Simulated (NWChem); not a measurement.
System meant: C$_{3}$H$_{7}$O cation; SMILES CC(C)=[OH+]

NWChem input:

```
start job
memory heap 200 mb stack 900 mb global 1100 mb
charge 1
geometry units angstroms noautoz
  C     -0.642130    -1.297237     0.023621
  C      0.061096    -0.014000     0.002462
  C     -0.642805     1.273746    -0.011943
  O      1.330288    -0.075055     0.000461
  H     -1.575432    -1.233188     0.601221
  H     -0.939115    -1.511058    -1.023208
  H      0.006159    -2.112410     0.369342
  H     -0.003681     2.121466    -0.296122
  H     -1.026174     1.444024     1.013473
  H     -1.532474     1.221975    -0.658316
  H      1.776170     0.792752    -0.048155
end
basis spherical
  C library def2-svp
  O library def2-svp
  H library def2-svp
end
dft
  xc b3lyp
  iterations 4
  mulliken
end
task dft energy
```

End of the output:

```
    Atom       Charge   Shell Charges
 -----------   ------   -------------------------------------------------------
    1 C    6     6.03   1.96  0.58  0.30  1.94  1.19  0.07
    2 C    6     5.76   1.97  0.65  0.28  1.76  0.92  0.19
    3 C    6     6.04   1.96  0.58  0.30  1.94  1.20  0.07
    4 O    8     7.85   1.97  0.88  0.54  2.70  1.73  0.03
    5 H    1     0.92   0.61  0.24  0.07
    6 H    1     0.89   0.60  0.23  0.07
    7 H    1     0.92   0.62  0.24  0.07
    8 H    1     0.93   0.62  0.25  0.07
    9 H    1     0.89   0.60  0.23  0.07
   10 H    1     0.91   0.61  0.23  0.07
   11 H    1     0.85   0.53  0.15  0.17

 center of mass
 --------------
 x =   0.10447508 y =  -0.02340366 z =   0.00183896

 moments of inertia (a.u.)
 ------------------
         214.173852131986           0.000000000000          -0.000000000000
           0.000000000000         182.823735739193          -0.000000000000
          -0.000000000000          -0.000000000000         374.701920686446

     Multipole analysis of the density
     ---------------------------------

     L   x y z        total         alpha         beta         nuclear
     -   - - -        -----         -----         ----         -------
     0   0 0 0      1.000000    -16.000000    -16.000000     33.000000

     1   1 0 0     -0.105992     -0.052996     -0.052996     -0.000000
     1   0 1 0      0.617804      0.308902      0.308902      0.000000
     1   0 0 1     -0.037396     -0.018698     -0.018698      0.000000

     2   2 0 0    -12.217551    -57.979360    -57.979360    103.741168
     2   1 1 0      2.353687      0.002478      0.002478      2.348731
     2   1 0 1     -0.081786      0.003527      0.003527     -0.088840
     2   0 2 0    -11.493576    -71.555075    -71.555075    131.616575
     2   0 1 1      0.303728      0.011706      0.011706      0.280316
     2   0 0 2    -16.301589    -13.680712    -13.680712     11.059835

 ------------------------------------------------------------------------
 dft energy failed                                                                                  0
 ------------------------------------------------------------------------
 ------------------------------------------------------------------------
  current input line :
    27: task dft energy
 ------------------------------------------------------------------------
 ------------------------------------------------------------------------
 This type of error is most commonly associated with calculations not reaching convergence criteria
 ------------------------------------------------------------------------
 For more information see the NWChem manual at https://nwchemgit.github.io

0:dft energy failed:Received an Error in Communication
```

Q: Can this run be used? If not, why, and what is the fix?

A: Convergence was not reached. Cause: the SCF was allowed too few iterations. This input runs:
```
start job
memory heap 200 mb stack 900 mb global 1100 mb
charge 1
geometry units angstroms noautoz
  C     -0.642130    -1.297237     0.023621
  C      0.061096    -0.014000     0.002462
  C     -0.642805     1.273746    -0.011943
  O      1.330288    -0.075055     0.000461
  H     -1.575432    -1.233188     0.601221
  H     -0.939115    -1.511058    -1.023208
  H      0.006159    -2.112410     0.369342
  H     -0.003681     2.121466    -0.296122
  H     -1.026174     1.444024     1.013473
  H     -1.532474     1.221975    -0.658316
  H      1.776170     0.792752    -0.048155
end
basis spherical
  * library def2-svp
end
dft
  xc b3lyp
  iterations 150
  mulliken
end
task dft energy
```
It converges to -193.33922 Ha (B3LYP/def2-SVP).
